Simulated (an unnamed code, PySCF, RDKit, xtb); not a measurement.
**CH3Cl2F2MoN: which of the isomers drawn lies lowest?**

Which of a sample of isomers of CH3Cl2F2MoN is the most stable in the gas at 298.15 K, and what are its properties? The sample is small against all isomers, and the most stable one of this formula need not be in it. One structure proposed beforehand is put among the starts (marked given), to see whether the search confirms or beats it.

Plan: many cheap relaxations first (GFN2-xTB), then density-functional screening, relaxation at PBE0-D4/def2-SVP, vibrations (at GFN2-xTB) and a final energy. The numbers are computed, not measured.

3 further runs of the same task are left out: 3 set aside as unsound or not needed.

## 1. Candidates

Isomers were drawn by moving bonds and hydrogen atoms under normal valences; this is a sample, not all of them. O–O, O–halogen and N–halogen bonds and N–N–N chains are not drawn. That gives 1 candidate.

```tsv
label	SMILES	spin
c761	C[N]=[Mo]([F])([F])([Cl])[Cl]	singlet
```

Candidates are built by distance geometry, with a force field where one applies, in up to four conformers (letters a to d). 4 more come from a given structure, shaken or with two atoms exchanged.

## 2. Cheap relaxation of all starts

All 8 starts are relaxed the same way. One of them, c127 (given structure with two atoms exchanged), in full:

Input file start.xyz:

```xyz
10
c127
C      0.454300    -1.864200    -0.001900
Cl    -1.338000     2.857300     1.459600
Cl     2.311700     0.791700    -0.335400
F     -1.809600     0.741100    -0.252100
F     -0.057900     1.364100     0.182400
Mo    -0.865300     2.917200    -0.947200
N     -0.309700    -0.619100    -0.387400
H      1.373400    -1.456300     0.475400
H     -0.270000    -2.358700     0.704600
H      0.594100    -2.424300    -0.894900
```

Launch:

```sh
$ xtb start.xyz --gfn 2 --opt
```

The program printed, shortened:

```text
* xtb version 6.7.1
[...]
          :  # basis functions                  49          :
[...]
          :  # electrons                        46          :
[...]
          :  Hamiltonian                  GFN2-xTB          :
[...]
          :  net charge                          0          :
          :  unpaired electrons                  0          :
[...]
   *** convergence criteria satisfied after 121 iterations ***
[...]
   *** GEOMETRY OPTIMIZATION CONVERGED AFTER 32 ITERATIONS ***
[...]
   *** convergence criteria satisfied after 3 iterations ***
[...]
         ::                     SUMMARY                     ::
         :::::::::::::::::::::::::::::::::::::::::::::::::::::
         :: total energy             -27.441317578195 Eh    ::
         :: gradient norm              0.000253846135 Eh/a0 ::
         :: HOMO-LUMO gap              2.386387414725 eV    ::
         ::.................................................::
         :: SCC energy               -27.554500697965 Eh    ::
         :: -> isotropic ES            0.100927630558 Eh    ::
         :: -> anisotropic ES         -0.001684930433 Eh    ::
         :: -> anisotropic XC          0.008416792338 Eh    ::
         :: -> dispersion             -0.009271444950 Eh    ::
         :: repulsion energy           0.113183119770 Eh    ::
         :: add. restraining           0.000000000000 Eh    ::
         :: total charge              -0.000000000000 e     ::
         :::::::::::::::::::::::::::::::::::::::::::::::::::::
[...]
        23        2.0000           -0.4258658             -11.5884 (HOMO)
        24                         -0.3381677              -9.2020 (LUMO)
[...]
     #   Z          covCN         q      C6AA      α(0)
     1   6          3.708    -0.025    21.158     6.575
     2  17          0.840    -0.149   103.735    15.581
     3  17          0.840    -0.149   103.744    15.582
     4   9          0.738    -0.338    12.763     4.219
     5   9          0.738    -0.338    12.764     4.219
     6  42          4.030     1.008   334.074    37.593
     7   7          1.766    -0.289    28.310     7.878
     8   1          0.924     0.094     1.844     2.124
     9   1          0.924     0.092     1.860     2.133
    10   1          0.924     0.093     1.848     2.126
[...]
     #   Z sym  total        # sym  WBO       # sym  WBO       # sym  WBO
 ---------------------------------------------------------------------------
     1   6      3.967 --     7      1.051     9      0.942    10      0.939
                             8      0.939
     2  17      1.487 --     6      1.233
     3  17      1.482 --     6      1.233
     4   9      1.169 --     6      0.984
     5   9      1.169 --     6      0.984
     6  42      6.853 --     7      2.202     2      1.233     3      1.233
                             5      0.984     4      0.984
     7   7      3.519 --     6      2.202     1      1.051
     8   1      0.991 --     1      0.939
     9   1      0.987 --     1      0.942
    10   1      0.991 --     1      0.939
 ---------------------------------------------------------------------------
[...]
molecular dipole:
                 x           y           z       tot (Debye)
 q only:        0.179      -1.558       0.134
   full:        0.091      -0.757       0.066       1.944
molecular quadrupole (traceless):
[...]
          | TOTAL ENERGY              -27.441317578195 Eh   |
          | GRADIENT NORM               0.000253846135 Eh/α |
          | HOMO-LUMO GAP               2.386387414725 eV   |
           -------------------------------------------------
[...]
```

## 3. What the search left

8 of the 8 relaxations converged; the search merged 3 into others by its test of bonds and energy. 5 distinct structures remain:

```tsv
label	start	SMILES after	spin	energy (kcal/mol)	note
c127	altered	C[N]=[Mo]([F])([F])([Cl])[Cl]	singlet	0.0	
c761c	drawn	C[N]=[Mo]([F])([F])([Cl])[Cl]	singlet	4.9	
c761b	drawn	C[N]=[Mo]([F])([F])([Cl])[Cl]	singlet	9.0	
c109	altered	C[N]=[Mo]([F])([F])([Cl])[Cl]	triplet	58.5	
c655	altered	[FH].[N][C][MoH]([F])([Cl])[ClH] ‡	singlet	78.2	fell apart
```

‡ marks the bonded skeleton alone, with all bonds drawn single: no Lewis structure was assigned that passes a check against the bond lengths.

GFN2-xTB has no spin polarisation, so it can't rank spin states and is rough for open shells.

## 4. Screening with a density functional

A choice of the minima (the low ones first, few conformers of a pattern, up to a cap) and the lowest that fell apart get a single point at r2SCAN-D4/def2-SVP on the tight-binding geometry, and one at HF/STO-3G for comparison. Within 30 kcal/mol but not screened, among others: c761b. The first, c761c:

Input file input.yaml:

```yaml
crystal:
  periodic: [false, false, false]
  atoms:
    - {symbol: C, position_ang: [-2.630895, -0.137382, 1.464258]}
    - {symbol: Cl, position_ang: [1.166703, 0.478399, -0.266535]}
    - {symbol: Cl, position_ang: [0.886213, 1.936199, 2.535231]}
    - {symbol: F, position_ang: [0.856317, -0.684506, 3.444731]}
    - {symbol: F, position_ang: [1.059999, -1.780757, 1.344614]}
    - {symbol: Mo, position_ang: [0.481119, -0.087674, 1.753224]}
    - {symbol: N, position_ang: [-1.236921, -0.117196, 1.594943]}
    - {symbol: H, position_ang: [-2.909306, -0.082304, 0.406594]}
    - {symbol: H, position_ang: [-3.070491, 0.715917, 1.991289]}
    - {symbol: H, position_ang: [-3.037199, -1.060520, 1.888173]}
basis:
  gaussian:
    orbitals: def2-SVP
output:
  orbitals: {seedname: orbitals}
scf:
  lower_state_search: "off"
hamiltonian:
  xc: {name: r2SCAN}
  dispersion: d4
```

Launch:

```sh
$ dft run input.yaml --threads 2 --pin off --max-ram 6090MiB --events-out events.jsonl --progress --plain --runs-dir runs
```

The program printed, shortened:

```text
Warning: RAYON_NUM_THREADS=2 ignored (pool sized by the plan → 2); use --threads N
Functional definition: r2SCAN
  name "r2SCAN"
[...]
1493 factors; their error is unknown
[...]
mean field -34898.09534859 eV, -1282.4813492819 hartree, gradient 9.2e-6 eV, S^2 0.000000; 0 other end points of the search recorded, 0 dependent functions left out
reference -34898.09537390 eV, -1282.4813502123 hartree; 41, 41 occupied and 97, 97 virtual orbitals, 1493 factors
Total energy: -34898.17641446 eV, -1282.4843283978 hartree
Checks for a lower state left out: stability, starts, cluster_reference, orbital_swaps, neighbouring_geometries, increment
```

Run time: 3.6 s. Hardware: 2 threads of Arm Neoverse V2, shared host; peak memory 0.19 GiB.

Relative energies in kcal/mol, each column from its lowest structure that stays in one piece:

```tsv
label	SMILES	spin	GFN2-xTB	HF/STO-3G	r2SCAN-D4/def2-SVP
c761c	C[N]=[Mo]([F])([F])([Cl])[Cl]	singlet	4.9	3.2	0.0
c127	C[N]=[Mo]([F])([F])([Cl])[Cl]	singlet	0.0	0.0	0.5
c109	C[N]=[Mo]([F])([F])([Cl])[Cl]	triplet	58.5	58.8	72.1
c655	[FH].[N][C][MoH]([F])([Cl])[ClH] ‡	singlet	78.2	141.2	120.1
```

‡ marks the bonded skeleton alone, with all bonds drawn single: no Lewis structure was assigned that passes a check against the bond lengths.

## 5. Third filter: density-functional geometries

3 candidates are relaxed at PBE0-D4/def2-SVP (chosen among the lowest in one piece, with other spins of them). The first, c761c:

Input file input.yaml:

```yaml
basis:
  gaussian:
    orbitals: def2-SVP
crystal:
  periodic: [false, false, false]
  atoms:
    - {symbol: C, position_ang: [-2.630895, -0.137382, 1.464258]}
    - {symbol: Cl, position_ang: [1.166703, 0.478399, -0.266535]}
    - {symbol: Cl, position_ang: [0.886213, 1.936199, 2.535231]}
    - {symbol: F, position_ang: [0.856317, -0.684506, 3.444731]}
    - {symbol: F, position_ang: [1.059999, -1.780757, 1.344614]}
    - {symbol: Mo, position_ang: [0.481119, -0.087674, 1.753224]}
    - {symbol: "N", position_ang: [-1.236921, -0.117196, 1.594943]}
    - {symbol: H, position_ang: [-2.909306, -0.082304, 0.406594]}
    - {symbol: H, position_ang: [-3.070491, 0.715917, 1.991289]}
    - {symbol: H, position_ang: [-3.037199, -1.060520, 1.888173]}
hamiltonian:
  xc: {name: PBE0}
  dispersion: d4
scf:
  lower_state_search: off
relax:
  f_tol: 0.006
```

Launch:

```sh
$ dft run input.yaml --threads 2 --pin off --max-ram 6090MiB --events-out events.jsonl --progress --plain --runs-dir runs
```

The program printed, shortened:

```text
Warning: RAYON_NUM_THREADS=2 ignored (pool sized by the plan → 2); use --threads N
[...]
Functional definition: PBE0
  name "PBE0"
[...]
1479 factors; integrals over basis functions are off by at most 3.2e-4 eV
[...]
mean field -34884.87181489 eV, -1281.9953933817 hartree, gradient 3.1e-6 eV, S^2 0.000000; 0 other end points of the search recorded, 0 dependent functions left out
[...]
reference -34884.87187017 eV, -1281.9953954132 hartree; 41, 41 occupied and 97, 97 virtual orbitals, 1479 factors
relax step   1: F+E_penalty+E_count = -34885.15203762 eV  Δ(F+E_penalty+E_count) = +0.000e0 eV  max|allowed force component| = 3.409e0 eV/Å  Δτ_max = 0.0000 Å  (20 SCF iters, accepted)
[...]
relax step   6: F+E_penalty+E_count = -34885.43311497 eV  Δ(F+E_penalty+E_count) = -4.572e-4 eV  max|allowed force component| = 6.670e-2 eV/Å  Δτ_max = 0.0200 Å  (24 SCF iters, accepted)
[...]
Atom 1 at     1.093827     0.524100    -0.339533 Å, force    -0.002229    -0.001051     0.001540 eV/Å
Atom 2 at     0.806693     2.013503     2.528396 Å, force    -0.002093    -0.001910    -0.000252 eV/Å
Atom 3 at     0.805041    -0.692391     3.516052 Å, force     0.001749    -0.000723     0.002752 eV/Å
Atom 4 at     1.027530    -1.842802     1.300808 Å, force     0.002184    -0.002877    -0.000822 eV/Å
Atom 5 at     0.473068    -0.136423     1.776454 Å, force     0.000459     0.002960    -0.001394 eV/Å
Atom 6 at    -1.188274    -0.175927     1.630149 Å, force     0.002901     0.002330    -0.000784 eV/Å
Atom 7 at    -2.831472    -0.066742     0.396025 Å, force    -0.001741     0.000235    -0.001623 eV/Å
Atom 8 at    -2.993183     0.744208     1.992449 Å, force    -0.001882     0.001483     0.000440 eV/Å
Atom 9 at    -3.040164    -1.050368     1.886917 Å, force    -0.000849     0.000546    -0.000289 eV/Å
Dipole moment:    -0.957480     0.024337    -0.108935 e Å
Checks for a lower state left out: stability, starts, cluster_reference, orbital_swaps, neighbouring_geometries, increment
```

Run time: 29 s. Hardware: 2 threads of Arm Neoverse V2, shared host; peak memory 0.37 GiB.

Energy change by step (eV): 0.0000, -0.2686, -0.2779, -0.2794, -0.2806, -0.2811, -0.2813.

After the run. Bond lengths: Cl2–Mo6 2.302 Å, Cl3–Mo6 2.302 Å, F4–Mo6 1.856 Å, F5–Mo6 1.856 Å, C1–N7 1.409 Å, Mo6–N7 1.668 Å, C1–H8 1.102 Å, C1–H9 1.102 Å, C1–H10 1.102 Å. Some angles: Cl2–Mo6–Cl3 89.6°, Cl2–Mo6–F4 154.1°, Cl2–Mo6–F5 87.0°, Cl2–Mo6–N7 101.2°, Cl3–Mo6–F4 87.0°, Cl3–Mo6–F5 154.0°, Cl3–Mo6–N7 101.3°, F4–Mo6–F5 84.9°, F4–Mo6–N7 104.7°, F5–Mo6–N7 104.7°.

## 6. After refinement

```tsv
label	spin	r2SCAN-D4/def2-SVP (kcal/mol)	PBE0-D4/def2-SVP, relaxed (kcal/mol)	time
c127	singlet	0.5	0.0	29 s
c761c	singlet	0.0	0.2	29 s
c109	triplet	72.1	45.8	6.5 min
```

c127: Bond lengths: Cl2–Mo6 2.307 Å, Cl3–Mo6 2.307 Å, F4–Mo6 1.853 Å, F5–Mo6 1.853 Å, C1–N7 1.409 Å, Mo6–N7 1.669 Å, C1–H8 1.102 Å, C1–H9 1.103 Å, C1–H10 1.102 Å. Some angles: Cl2–Mo6–Cl3 154.2°, Cl2–Mo6–F4 87.1°, Cl2–Mo6–F5 87.1°, Cl2–Mo6–N7 102.6°, Cl3–Mo6–F4 87.2°, Cl3–Mo6–F5 87.2°, Cl3–Mo6–N7 103.2°, F4–Mo6–F5 154.2°, F4–Mo6–N7 102.9°, F5–Mo6–N7 102.9°.

c761c: Bond lengths: Cl2–Mo6 2.302 Å, Cl3–Mo6 2.302 Å, F4–Mo6 1.856 Å, F5–Mo6 1.856 Å, C1–N7 1.409 Å, Mo6–N7 1.668 Å, C1–H8 1.102 Å, C1–H9 1.102 Å, C1–H10 1.102 Å. Some angles: Cl2–Mo6–Cl3 89.6°, Cl2–Mo6–F4 154.1°, Cl2–Mo6–F5 87.0°, Cl2–Mo6–N7 101.2°, Cl3–Mo6–F4 87.0°, Cl3–Mo6–F5 154.0°, Cl3–Mo6–N7 101.3°, F4–Mo6–F5 84.9°, F4–Mo6–N7 104.7°, F5–Mo6–N7 104.7°.

c109: Bond lengths: Cl2–Mo6 2.263 Å, Cl3–Mo6 2.388 Å, F4–Mo6 1.841 Å, F5–Mo6 1.873 Å, C1–N7 1.397 Å, Mo6–N7 1.794 Å, C1–H8 1.103 Å, C1–H9 1.103 Å, C1–H10 1.109 Å. Some angles: Cl2–Mo6–Cl3 95.2°, Cl2–Mo6–F4 114.3°, Cl2–Mo6–F5 94.7°, Cl2–Mo6–N7 108.0°, Cl3–Mo6–F4 91.1°, Cl3–Mo6–F5 167.6°, Cl3–Mo6–N7 77.5°, F4–Mo6–F5 91.7°, F4–Mo6–N7 137.0°, F5–Mo6–N7 92.3°.

## 7. Are they minima? Harmonic frequencies

The lowest few go on as finalists. In this search the thermal terms come from GFN2-xTB at its own nearest minimum. The first, c761c:

Input file start.xyz:

```xyz
10
c761c
C     -2.587528    -0.136983     1.468804
Cl     1.093827     0.524100    -0.339533
Cl     0.806693     2.013503     2.528396
F      0.805041    -0.692391     3.516052
F      1.027530    -1.842802     1.300808
Mo     0.473068    -0.136423     1.776454
N     -1.188274    -0.175927     1.630149
H     -2.831472    -0.066742     0.396025
H     -2.993183     0.744208     1.992449
H     -3.040164    -1.050368     1.886917
```

Launch:

```sh
$ xtb start.xyz --gfn 2 --ohess tight
```

The program printed, shortened:

```text
* xtb version 6.7.1
[...]
          :  # basis functions                  49          :
[...]
          :  # electrons                        46          :
[...]
          :  Hamiltonian                  GFN2-xTB          :
[...]
          :  net charge                          0          :
          :  unpaired electrons                  0          :
[...]
   *** convergence criteria satisfied after 19 iterations ***
[...]
   *** GEOMETRY OPTIMIZATION CONVERGED AFTER 10 ITERATIONS ***
[...]
   *** convergence criteria satisfied after 3 iterations ***
[...]
         ::                     SUMMARY                     ::
         :::::::::::::::::::::::::::::::::::::::::::::::::::::
         :: total energy             -27.433551315896 Eh    ::
         :: gradient norm              0.000683522331 Eh/a0 ::
         :: HOMO-LUMO gap              2.426650686976 eV    ::
         ::.................................................::
         :: SCC energy               -27.546489751461 Eh    ::
         :: -> isotropic ES            0.104200878295 Eh    ::
         :: -> anisotropic ES         -0.002537441909 Eh    ::
         :: -> anisotropic XC          0.007812044822 Eh    ::
         :: -> dispersion             -0.009417302649 Eh    ::
         :: repulsion energy           0.112938435565 Eh    ::
         :: add. restraining           0.000000000000 Eh    ::
         :: total charge              -0.000000000000 e     ::
         :::::::::::::::::::::::::::::::::::::::::::::::::::::
[...]
        23        2.0000           -0.4309502             -11.7268 (HOMO)
        24                         -0.3417725              -9.3001 (LUMO)
[...]
molecular dipole:
                 x           y           z       tot (Debye)
 q only:       -1.702       0.565      -0.459
   full:       -0.882       0.486      -0.331       2.694
molecular quadrupole (traceless):
[...]
          | TOTAL ENERGY              -27.433551315913 Eh   |
          | TOTAL ENTHALPY            -27.375522146087 Eh   |
          | TOTAL FREE ENERGY         -27.425048670511 Eh   |
          | GRADIENT NORM               0.000683558692 Eh/α |
[...]
```

## 8. Zero-point energy and free-energy terms

As xtb prints them, at 298.15 K, with its own treatment of low modes:

```tsv
label	SMILES	spin	lowest mode (cm⁻¹)	zero-point (kcal/mol)	G − E (kcal/mol)
c127	C[N]=[Mo]([F])([F])([Cl])[Cl]	singlet	4i	29.2	5.2
c761c	C[N]=[Mo]([F])([F])([Cl])[Cl]	singlet	14	29.1	5.3
c109	C[N]=[Mo]([F])([F])([Cl])[Cl]	triplet	23	28.0	3.9
```

c127 keeps an imaginary mode, a small one that points to a nearly free motion; the harmonic terms are rough for it.

## 9. Last filter: a higher level

Each finalist gets a single point at CCSD(T)/def2-SVP.

c127, CCSD(T)/def2-SVP:

Input file input.yaml:

```yaml
crystal:
  periodic: [false, false, false]
  atoms:
    - {symbol: C, position_ang: [0.205864, -1.741923, 0.149377]}
    - {symbol: Cl, position_ang: [-1.920253, 1.720701, 1.284130]}
    - {symbol: Cl, position_ang: [1.527970, 1.909357, -1.598544]}
    - {symbol: F, position_ang: [-1.323759, 1.467123, -1.528037]}
    - {symbol: F, position_ang: [0.955204, 1.962830, 1.230418]}
    - {symbol: Mo, position_ang: [-0.134223, 1.305475, -0.116548]}
    - {symbol: N, position_ang: [0.058710, -0.346611, 0.020844]}
    - {symbol: H, position_ang: [1.177349, -1.978136, 0.612416]}
    - {symbol: H, position_ang: [-0.603407, -2.130362, 0.790370]}
    - {symbol: H, position_ang: [0.139547, -2.219654, -0.841324]}
basis:
  gaussian:
    orbitals: def2-SVP
correlation:
  method: ccsd_t
  frozen_orbitals: {Cl: 5, Mo: 0, H: 0, "N": 1, F: 1, C: 1}
```

Launch:

```sh
$ dft run input.yaml --threads 2 --pin off --max-ram 6090MiB --events-out events.jsonl --progress --plain --runs-dir runs
```

The program printed, shortened:

```text
Warning: RAYON_NUM_THREADS=2 ignored (pool sized by the plan → 2); use --threads N
Functional definition: HF
  name "HF"
[...]
1345 factors; integrals over basis functions are off by at most 1.3e-3 eV
[...]
mean field -34804.07289522 eV, -1279.0260878515 hartree, gradient 2.1e-6 eV, S^2 0.000000; 0 other end points of the search recorded, 0 dependent functions left out; unrestricted orbitals would lower it
14 core orbitals not correlated: weight in the atoms' cores, before any rotation towards them, 1.000 or more for the frozen orbitals, at most 0.000 for the correlated occupied ones
reference -34804.07289522 eV, -1279.0260878515 hartree; 27, 27 occupied and 97, 97 virtual orbitals, 1345 factors
second order -38.35705743 eV of doubles, -0.00000000 eV of singles
cycle   1  -35.23293857 eV  change     3.1e0 eV  update   3.1e-1
[...]
cycle  12  -37.46946904 eV  change    3.7e-5 eV  update   2.6e-5
perturbative correction -1.64574513 eV, -0.0604800180 hartree
Total energy: -34843.18810939 eV, -1280.4635454589 hartree
```

Wall time 66 s (2 threads of Arm Neoverse V2, shared host); peak memory 1.2 GiB.

## 10. c127 at MP2/def2-TZVPP

Input file input.yaml:

```yaml
crystal:
  periodic: [false, false, false]
  atoms:
    - symbol: C
      position_ang: [0.205864, -1.741923, 0.149377]
    - symbol: Cl
      position_ang: [-1.920253, 1.720701, 1.284130]
    - symbol: Cl
      position_ang: [1.527970, 1.909357, -1.598544]
    - symbol: F
      position_ang: [-1.323759, 1.467123, -1.528037]
    - symbol: F
      position_ang: [0.955204, 1.962830, 1.230418]
    - symbol: Mo
      position_ang: [-0.134223, 1.305475, -0.116548]
    - symbol: "N"
      position_ang: [0.058710, -0.346611, 0.020844]
    - symbol: H
      position_ang: [1.177349, -1.978136, 0.612416]
    - symbol: H
      position_ang: [-0.603407, -2.130362, 0.790370]
    - symbol: H
      position_ang: [0.139547, -2.219654, -0.841324]
basis:
  gaussian:
    orbitals: def2-TZVPP
magnetization:
  spin_polarized: false
  initial_magnetization: 0
correlation:
  method: mp2
  frozen_orbitals: {Cl: 5, Mo: 0, H: 0, "N": 1, F: 1, C: 1}
```

Launch:

```sh
$ dft run input.yaml --threads 2 --pin off --max-ram 6090MiB --events-out events.jsonl --progress --plain --runs-dir runs
```

The program printed:

```text
Warning: RAYON_NUM_THREADS=2 ignored (pool sized by the plan → 2); use --threads N
[... 2 set-up lines as earlier in the session ...]
  exchange = exact_x
  correlation = 0
1925 factors; integrals over basis functions are off by at most 1.0e-3 eV
mean field evaluation 1: about -34811.5797 eV, gradient 7.8e1 eV
mean field evaluation 2: about -34811.9730 eV, gradient 7.8e1 eV
mean field evaluation 4: about -34823.1215 eV, gradient 1.2e1 eV
mean field evaluation 8: about -34823.4490 eV, gradient 1.5e0 eV
mean field evaluation 16: about -34823.4661 eV, gradient 9.3e-5 eV
mean field -34823.46610364 eV, -1279.7387751158 hartree, gradient 2.7e-6 eV, S^2 0.000000; 0 other end points of the search recorded, 0 dependent functions left out; unrestricted orbitals would lower it
14 core orbitals not correlated: weight in the atoms' cores, before any rotation towards them, 1.000 or more for the frozen orbitals, at most 0.000 for the correlated occupied ones
reference -34823.46610364 eV, -1279.7387751158 hartree; 27, 27 occupied and 265, 265 virtual orbitals, 1925 factors
second order -51.20423125 eV of doubles, -0.00000000 eV of singles
Total energy: -34874.67033489 eV, -1281.6204959066 hartree
```

Run time: 16 s. Hardware: 2 threads of Arm Neoverse V2, shared host; peak memory 1.1 GiB.

[end of part 1 of 2]
